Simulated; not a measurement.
# BFH₂SSi with the probe H2: a probe moved round a molecule

Aim: map the energy of BFH₂SSi (SMILES FB[SiH]=S) with the probe H2 over two coordinates, and find its wells, ridges and stiffness.

Method: RKS B3LYP-D4/def2-SVPD; program: unnamed code.

## Step 1: The starting structure

SMILES `FB[SiH]=S`, 6 atoms, charge 0, spin multiplicity 1.

Atoms are counted from 1 here; the program's logs count them from 0.

Bond lengths: F1–B2 1.336 Å, B2–Si3 2.047 Å, B2–H5 1.213 Å, Si3–S4 1.988 Å, Si3–H6 1.510 Å. Angles: F1–B2–Si3 118.4°, F1–B2–H5 118.4°, Si3–B2–H5 123.2°, B2–Si3–S4 121.9°, B2–Si3–H6 115.9°, S4–Si3–H6 122.2°.

As a file:

```xyz
6
charge 0, multiplicity 1
F    -0.3967    0.1152   -2.0646
B    -0.0803    0.6436   -0.8786
Si    0.0490   -0.6027    0.7396
S     0.5879    0.0596    2.5352
H     0.1214    1.8383   -0.8152
H    -0.2813   -2.0539    0.4836
```

This geometry comes from a loose relaxation at PBE in a small basis, which is not shown.

## Step 2: Geometry optimisation

The input, input.yaml:

```yaml
crystal:
  periodic: [false, false, false]
  atoms:
    - { symbol: F, position_ang: [-0.396658, 0.115194, -2.064601] }
    - { symbol: B, position_ang: [-0.080304, 0.643581, -0.878587] }
    - { symbol: Si, position_ang: [0.049031, -0.602676, 0.73958] }
    - { symbol: S, position_ang: [0.587861, 0.059562, 2.535188] }
    - { symbol: H, position_ang: [0.121397, 1.83827, -0.815183] }
    - { symbol: H, position_ang: [-0.281337, -2.053931, 0.483623] }
basis:
  gaussian: { orbitals: def2-SVPD }
hamiltonian:
  xc: { name: B3LYP }
  dispersion: d4
output:
  forces: true
relax:
  f_tol: 0.003
  max_steps: 120
```

Launch:

```sh
$ dft run input.yaml --threads 1 --pin off --max-ram 2560MiB --backend cpu --events-out ev --progress --plain --runs-dir out
```

Output, cut to the lines that bear on the results:

```text
Warning: RAYON_NUM_THREADS=1 ignored (pool sized by the plan → 1); use --threads N
[...]
Functional definition: B3LYP
[...]
984 factors; their error is unknown
[...]
mean field -22132.60273579 eV, -813.3581485235 hartree, gradient 5.0e-5 eV, S^2 0.000000; 0 other end points of the search recorded, 0 dependent functions left out
[...]
reference -22132.60300039 eV, -813.3581582470 hartree; 23, 23 occupied and 87, 87 virtual orbitals, 984 factors
relax step   1: F+E_penalty+E_count = -22132.82421142 eV  Δ(F+E_penalty+E_count) = +0.000e0 eV  max|allowed force component| = 3.466e-1 eV/Å  Δτ_max = 0.0000 Å  (29 SCF iters, accepted)
[...]
relax step   3: F+E_penalty+E_count = -22132.83172631 eV  Δ(F+E_penalty+E_count) = -3.477e-4 eV  max|allowed force component| = 6.256e-2 eV/Å  Δτ_max = 0.0090 Å  (34 SCF iters, accepted)
[...]
relax step   5: F+E_penalty+E_count = -22132.83208858 eV  Δ(F+E_penalty+E_count) = -1.924e-5 eV  max|allowed force component| = 1.307e-2 eV/Å  Δτ_max = 0.0017 Å  (26 SCF iters, accepted)
[...]
relax step   7: F+E_penalty+E_count = -22132.83211057 eV  Δ(F+E_penalty+E_count) = -1.802e-5 eV  max|allowed force component| = 8.305e-4 eV/Å  Δτ_max = 0.0069 Å  (34 SCF iters, accepted)
[...]
relax step   9: F+E_penalty+E_count = -22132.83212380 eV  Δ(F+E_penalty+E_count) = -2.535e-6 eV  max|allowed force component| = 4.502e-3 eV/Å  Δτ_max = 0.0027 Å  (26 SCF iters, accepted)
[...]
relax step  10: F+E_penalty+E_count = -22132.83212741 eV  Δ(F+E_penalty+E_count) = -3.605e-6 eV  max|allowed force component| = 2.198e-3 eV/Å  Δτ_max = 0.0063 Å  (35 SCF iters, accepted)
984 factors; their error is unknown
mean field -22132.61017116 eV, -813.3584217680 hartree, gradient 8.3e-6 eV, S^2 0.000000; 1 other end points of the search recorded, 0 dependent functions left out
[...]
reference -22132.61043529 eV, -813.3584314748 hartree; 23, 23 occupied and 87, 87 virtual orbitals, 984 factors
Total energy: -22132.83239154 eV, -813.3665882166 hartree
Atom 0 at    -0.426844     0.118003    -2.046360 Å, force    -0.000048     0.000214     0.001079 eV/Å
Atom 1 at    -0.078010     0.640858    -0.877493 Å, force     0.000494     0.000816    -0.002198 eV/Å
Atom 2 at     0.055177    -0.600295     0.741658 Å, force     0.000958     0.000225     0.001874 eV/Å
Atom 3 at     0.564232     0.056380     2.534159 Å, force    -0.000583    -0.000104    -0.001611 eV/Å
Atom 4 at     0.144483     1.821112    -0.823107 Å, force    -0.000390    -0.000558     0.000822 eV/Å
Atom 5 at    -0.259047    -2.036058     0.471163 Å, force    -0.000432    -0.000593     0.000034 eV/Å
Dipole moment:    -0.109464    -0.078471    -0.436192 e Å
```

Run time: 42 s. Hardware: 1 thread of Arm Neoverse V2, shared host; peak memory 0.21 GiB.

Step by step:

```
step  energy from step 1 (eV)  largest force component (eV/Å)
   1                   0.0000                          0.3466
   2                  -0.0072                          0.1436
   3                  -0.0075                          0.0626
   4                  -0.0079                          0.0297
   5                  -0.0079                          0.0131
   6                  -0.0079                          0.0048
   7                  -0.0079                          0.0008
   8                  -0.0079                          0.0053
   9                  -0.0079                          0.0045
  10                  -0.0079                          0.0022
```

Distances of close pairs at the start and the end, largest changes first:

```
  bond  before (Å)  after (Å)  change (Å)
Si3–H6       1.510      1.494      -0.016
Si3–S4       1.988      1.976      -0.013
 B2–H5       1.213      1.202      -0.011
 F1–B2       1.336      1.327      -0.009
B2–Si3       2.047      2.044      -0.002
```

## Step 3: Reference run: H₂, relaxed

The input, input.yaml:

```yaml
crystal:
  periodic: [false, false, false]
  atoms:
    - { symbol: H, position_ang: [0.0, 0.0, -0.02378] }
    - { symbol: H, position_ang: [0.0, 0.0, 0.74378] }
basis:
  gaussian: { orbitals: def2-SVPD }
hamiltonian:
  xc: { name: B3LYP }
  dispersion: d4
output:
  forces: true
relax:
  f_tol: 0.003
  max_steps: 120
```

Launch:

```sh
$ dft run input.yaml --threads 1 --pin off --max-ram 2560MiB --backend cpu --events-out ev --progress --plain --runs-dir out
```

Output, cut to the lines that bear on the results:

```text
Warning: RAYON_NUM_THREADS=1 ignored (pool sized by the plan → 1); use --threads N
[...]
[... 1 set-up line as earlier in the session ...]
[...]
128 factors; their error is unknown
[...]
mean field -31.94124274 eV, -1.1738190200 hartree, gradient 3.0e-5 eV, S^2 0.000000; 0 other end points of the search recorded, 0 dependent functions left out
[...]
reference -31.94134920 eV, -1.1738229324 hartree; 1, 1 occupied and 15, 15 virtual orbitals, 128 factors
relax step   1: F+E_penalty+E_count = -31.94441575 eV  Δ(F+E_penalty+E_count) = +0.000e0 eV  max|allowed force component| = 2.543e-1 eV/Å  Δτ_max = 0.0000 Å  (16 SCF iters, accepted)
[...]
relax step   2: F+E_penalty+E_count = -31.94535852 eV  Δ(F+E_penalty+E_count) = -9.428e-4 eV  max|allowed force component| = 1.139e-2 eV/Å  Δτ_max = 0.0038 Å  (15 SCF iters, accepted)
[...]
relax step   3: F+E_penalty+E_count = -31.94536036 eV  Δ(F+E_penalty+E_count) = -1.835e-6 eV  max|allowed force component| = 2.763e-5 eV/Å  Δτ_max = 0.0002 Å  (11 SCF iters, accepted)
128 factors; their error is unknown
[...]
mean field -31.94219713 eV, -1.1738540932 hartree, gradient 5.3e-6 eV, S^2 0.000000; 1 other end points of the search recorded, 0 dependent functions left out
[...]
reference -31.94230326 eV, -1.1738579935 hartree; 1, 1 occupied and 15, 15 virtual orbitals, 128 factors
Total energy: -31.94546649 eV, -1.1739742400 hartree
Atom 0 at    -0.000000    -0.000000    -0.020094 Å, force    -0.000000     0.000000     0.000028 eV/Å
Atom 1 at     0.000000     0.000000     0.740094 Å, force     0.000000    -0.000000    -0.000028 eV/Å
Dipole moment:    -0.000000     0.000000     0.000000 e Å
```

Wall time 0.23 s (1 thread of Arm Neoverse V2, shared host); peak memory 0.065 GiB.

Along the way:

```
step  energy from step 1 (eV)  largest force component (eV/Å)
   1                   0.0000                          0.2543
   2                  -0.0009                          0.0114
   3                  -0.0009                          0.0000
```

The bond:

```
 bond  before (Å)  after (Å)  change (Å)
H1–H2       0.768      0.760      -0.007
```

## Step 4: Setting up the map

The probe is moved over a plane parallel to the molecule's main plane, 2.50 Å above it (x and y are the axes of that plane, centred on the molecule).

The axes are (1) x of the probe's H atom: 11 values from −3.90 Å; (2) y of the probe's H atom: 9 values from −3.12 Å.

Nothing else is relaxed (molecule and probe rigid, the probe upright with H nearest the plane). Energies count from molecule and probe far apart, each relaxed in its own basis (no counterpoise correction). Points are written as (first, second).

The probe H2 moves over a plane: parallel to the molecule's main plane, 2.50 Å above it. The molecule is turned into the frame of its main axes, as the inputs below show.

Of the runs on the grid, 3 are shown in the steps below; the others differ only in the two coordinates.

## Step 5: The run at (0.78 Å, 1.56 Å)

The input, input.yaml:

```yaml
crystal:
  periodic: [false, false, false]
  atoms:
    - { symbol: F, position_ang: [2.178426, 0.146667, 1.1e-05] }
    - { symbol: B, position_ang: [1.019198, -0.499479, -1.0e-05] }
    - { symbol: Si, position_ang: [-0.705565, 0.598264, -8.0e-06] }
    - { symbol: S, position_ang: [-2.492059, -0.245452, 7.0e-06] }
    - { symbol: H, position_ang: [1.03515, -1.701647, -0.000413] }
    - { symbol: H, position_ang: [-0.517011, 2.080751, -0.000611] }
    - { symbol: H, position_ang: [0.78, 1.56, 2.5] }
    - { symbol: H, position_ang: [0.78, 1.56, 3.260188] }
basis:
  gaussian: { orbitals: def2-SVPD }
hamiltonian:
  xc: { name: B3LYP }
  dispersion: d4
output:
  forces: true
```

Launch:

```sh
$ dft run input.yaml --threads 1 --pin off --max-ram 2560MiB --backend cpu --events-out ev --progress --plain --runs-dir out
```

Output, cut to the lines that bear on the results:

```text
Warning: RAYON_NUM_THREADS=1 ignored (pool sized by the plan → 1); use --threads N
[...]
[... 1 set-up line as earlier in the session ...]
[...]
1112 factors; their error is unknown
[...]
mean field -22164.55338882 eV, -814.5323133654 hartree, gradient 5.9e-5 eV, S^2 0.000000; 0 other end points of the search recorded, 0 dependent functions left out
[...]
reference -22164.55367819 eV, -814.5323239993 hartree; 24, 24 occupied and 102, 102 virtual orbitals, 1112 factors
Total energy: -22164.81343910 eV, -814.5418700369 hartree
Atom 0 at     2.178426     0.146667     0.000011 Å, force    -0.001056     0.003369    -0.001812 eV/Å
Atom 1 at     1.019198    -0.499479    -0.000010 Å, force     0.004578     0.006387     0.005682 eV/Å
Atom 2 at    -0.705565     0.598264    -0.000008 Å, force    -0.030051    -0.018863     0.018016 eV/Å
Atom 3 at    -2.492059    -0.245452     0.000007 Å, force     0.013186     0.006108    -0.007748 eV/Å
Atom 4 at     1.035150    -1.701647    -0.000413 Å, force    -0.003442    -0.000372    -0.001238 eV/Å
Atom 5 at    -0.517011     2.080751    -0.000611 Å, force     0.007616     0.001413    -0.009576 eV/Å
Atom 6 at     0.780000     1.560000     2.500000 Å, force     0.026800     0.026063     0.008843 eV/Å
Atom 7 at     0.780000     1.560000     3.260188 Å, force    -0.017631    -0.024105    -0.012167 eV/Å
Dipole moment:     0.450578     0.133317     0.031658 e Å
```

Run time: 4.6 s. Hardware: 1 thread of Arm Neoverse V2, shared host; peak memory 0.26 GiB.

That is −287 cm⁻¹ from the zero.

## Step 6: The run at (−0.78 Å, −0.78 Å)

input.yaml, as its differences from that of step 5:

```diff
@@ -9,4 +9,4 @@
     - { symbol: H, position_ang: [-0.517011, 2.080751, -0.000611] }
-    - { symbol: H, position_ang: [0.78, 1.56, 2.5] }
-    - { symbol: H, position_ang: [0.78, 1.56, 3.260188] }
+    - { symbol: H, position_ang: [-0.78, -0.78, 2.5] }
+    - { symbol: H, position_ang: [-0.78, -0.78, 3.260188] }
 basis:
```

Launch:

```sh
$ dft run input.yaml --threads 1 --pin off --max-ram 2560MiB --backend cpu --events-out ev --progress --plain --runs-dir out
```

Output, cut to the lines that bear on the results:

```text
Warning: RAYON_NUM_THREADS=1 ignored (pool sized by the plan → 1); use --threads N
[...]
[... 1 set-up line as earlier in the session ...]
[...]
1112 factors; their error is unknown
[...]
mean field -22164.49879975 eV, -814.5303072541 hartree, gradient 5.0e-5 eV, S^2 0.000000; 0 other end points of the search recorded, 0 dependent functions left out
[...]
reference -22164.49909315 eV, -814.5303180362 hartree; 24, 24 occupied and 102, 102 virtual orbitals, 1112 factors
Total energy: -22164.77041044 eV, -814.5402887629 hartree
Atom 0 at     2.178426     0.146667     0.000011 Å, force    -0.015588    -0.008718    -0.003929 eV/Å
Atom 1 at     1.019198    -0.499479    -0.000010 Å, force     0.035084     0.004761     0.008440 eV/Å
Atom 2 at    -0.705565     0.598264    -0.000008 Å, force    -0.052915     0.031553    -0.066108 eV/Å
Atom 3 at    -2.492059    -0.245452     0.000007 Å, force     0.002736     0.025636    -0.080663 eV/Å
Atom 4 at     1.035150    -1.701647    -0.000413 Å, force    -0.007327     0.003721     0.000978 eV/Å
Atom 5 at    -0.517011     2.080751    -0.000611 Å, force     0.005998    -0.000545    -0.001949 eV/Å
Atom 6 at    -0.780000    -0.780000     2.500000 Å, force    -0.044254    -0.055138     0.091972 eV/Å
Atom 7 at    -0.780000    -0.780000     3.260188 Å, force     0.076266    -0.001270     0.051259 eV/Å
Dipole moment:     0.434741     0.118817     0.018877 e Å
```

Wall time 5.2 s (1 thread of Arm Neoverse V2, shared host); peak memory 0.26 GiB.

Energy on the map's scale: 60 cm⁻¹.

## Step 7: Grid point (1.56 Å, 0.00 Å)

input.yaml, as its differences from that of step 6:

```diff
@@ -9,4 +9,4 @@
     - { symbol: H, position_ang: [-0.517011, 2.080751, -0.000611] }
-    - { symbol: H, position_ang: [-0.78, -0.78, 2.5] }
-    - { symbol: H, position_ang: [-0.78, -0.78, 3.260188] }
+    - { symbol: H, position_ang: [1.56, 0.0, 2.5] }
+    - { symbol: H, position_ang: [1.56, 0.0, 3.260188] }
 basis:
```

Launch:

```sh
$ dft run input.yaml --threads 1 --pin off --max-ram 2560MiB --backend cpu --events-out ev --progress --plain --runs-dir out
```

Output, cut to the lines that bear on the results:

```text
Warning: RAYON_NUM_THREADS=1 ignored (pool sized by the plan → 1); use --threads N
[...]
[... 1 set-up line as earlier in the session ...]
[...]
1112 factors; their error is unknown
[...]
mean field -22164.53028946 eV, -814.5314644796 hartree, gradient 5.8e-5 eV, S^2 0.000000; 0 other end points of the search recorded, 0 dependent functions left out
[...]
reference -22164.53058268 eV, -814.5314752552 hartree; 24, 24 occupied and 102, 102 virtual orbitals, 1112 factors
Total energy: -22164.79070141 eV, -814.5410344421 hartree
Atom 0 at     2.178426     0.146667     0.000011 Å, force     0.028121     0.010795    -0.053651 eV/Å
Atom 1 at     1.019198    -0.499479    -0.000010 Å, force    -0.028589    -0.018104    -0.029037 eV/Å
Atom 2 at    -0.705565     0.598264    -0.000008 Å, force    -0.007123    -0.017190     0.013567 eV/Å
Atom 3 at    -2.492059    -0.245452     0.000007 Å, force     0.009087     0.005372    -0.004188 eV/Å
Atom 4 at     1.035150    -1.701647    -0.000413 Å, force    -0.003363     0.006672     0.000624 eV/Å
Atom 5 at    -0.517011     2.080751    -0.000611 Å, force     0.005806     0.000204     0.002353 eV/Å
Atom 6 at     1.560000     0.000000     2.500000 Å, force     0.031062     0.026731     0.086979 eV/Å
Atom 7 at     1.560000     0.000000     3.260188 Å, force    -0.035001    -0.014481    -0.016647 eV/Å
Dipole moment:     0.454867     0.124679     0.029900 e Å
```

Run time: 4.9 s. Hardware: 1 thread of Arm Neoverse V2, shared host; peak memory 0.26 GiB.

That is −104 cm⁻¹ from the zero.

## Step 8: The map

99 points were computed. Energies in cm⁻¹, from molecule and probe far apart, each relaxed in its own basis (no counterpoise correction):

| y of the probe's H atom (Å) ↓, x of the probe's H atom (Å) → | −3.90 | −3.12 | −2.34 | −1.56 | −0.78 | 0.00 | 0.78 | 1.56 | 2.34 | 3.12 | 3.90 |
| --- | --- | --- | --- | --- | --- | --- | --- | --- | --- | --- | --- |
| 3.12 | −93 | −123 | −153 | −172 | −178 | −182 | −165 | −131 | −101 | −78 | −58 |
| 2.34 | −148 | −188 | −206 | −180 | −174 | −223 | −249 | −211 | −159 | −120 | −85 |
| 1.56 | −196 | −203 | −108 | 12 | −16 | −166 | −287 | −282 | −222 | −173 | −121 |
| 0.78 | −201 | −83 | 232 | 415 | 244 | −36 | −216 | −226 | −205 | −199 | −151 |
| 0.00 | −165 | 56 | 459 | 614 | 335 | 20 | −123 | −104 | −137 | −197 | −162 |
| −0.78 | −167 | −17 | 195 | 238 | 60 | −94 | −127 | −103 | −155 | −198 | −151 |
| −1.56 | −187 | −168 | −136 | −153 | −202 | −214 | −182 | −170 | −191 | −177 | −121 |
| −2.34 | −160 | −191 | −206 | −215 | −216 | −204 | −180 | −173 | −163 | −129 | −87 |
| −3.12 | −106 | −135 | −150 | −151 | −145 | −139 | −135 | −127 | −109 | −83 | −60 |

On the same grid, charge on the probe (e):

```
y of the probe's H atom (Å) ↓, x of the probe's H atom (Å) →  −3.90  −3.12  −2.34  −1.56  −0.78   0.00    0.78    1.56   2.34   3.12   3.90
                                                        3.12  0.004  0.006  0.012  0.017  0.018  0.017   0.015   0.010  0.005  0.003  0.002
                                                        2.34  0.006  0.012  0.021  0.027  0.025  0.031   0.031   0.021  0.012  0.007  0.004
                                                        1.56  0.012  0.025  0.039  0.043  0.041  0.049   0.044   0.030  0.019  0.013  0.008
                                                        0.78  0.022  0.046  0.055  0.055  0.049  0.046   0.036   0.026  0.020  0.017  0.011
                                                        0.00  0.027  0.059  0.066  0.045  0.032  0.022   0.016   0.025  0.023  0.020  0.012
                                                       −0.78  0.022  0.052  0.066  0.049  0.034  0.027   0.010   0.008  0.023  0.023  0.013
                                                       −1.56  0.012  0.027  0.040  0.038  0.032  0.024  −0.001  −0.002  0.021  0.023  0.012
                                                       −2.34  0.006  0.010  0.015  0.018  0.021  0.021   0.012   0.015  0.023  0.018  0.009
                                                       −3.12  0.004  0.005  0.006  0.008  0.012  0.017   0.018   0.018  0.015  0.010  0.004
```


## Step 9: Outcome

```
               quantity                                                                                  value
           lowest point                                                            (0.78 Å, 1.56 Å), −287 cm⁻¹
 highest computed point                                           (−1.56 Å, 0.00 Å), 901 cm⁻¹ above the lowest
charge on the probe (e)  −0.002 at (1.56 Å, −1.56 Å) to 0.066 at (−2.34 Å, −0.78 Å); 0.044 at the lowest point
time for the whole task                                                        10 min on 1 thread, shared host
```

**Reading.** The lowest computed point is at (0.78 Å, 1.56 Å), −287 cm⁻¹ from molecule and probe far apart, each relaxed in its own basis (no counterpoise correction). The grid is coarse, so the lowest point of the scanned range may lie between grid points; coordinates that were held can hide deeper minima. Higher local minima lie near (−0.78 Å, −2.34 Å) (71 cm⁻¹ above the lowest at that grid point); (−2.34 Å, 2.34 Å) (81 cm⁻¹ above the lowest at that grid point). The highest computed point, (−1.56 Å, 0.00 Å), lies 901 cm⁻¹ above the lowest. On the interpolated surface the easiest way out of the lowest well to the well at (−2.34 Å, 2.34 Å) passes a barrier of about 100 cm⁻¹. Near the minimum the curvatures are about 0.02 and 0.035 eV/Å² along the soft and the stiff direction. No counterpoise correction was made, so wells between separate parts tend to come out somewhat too deep.
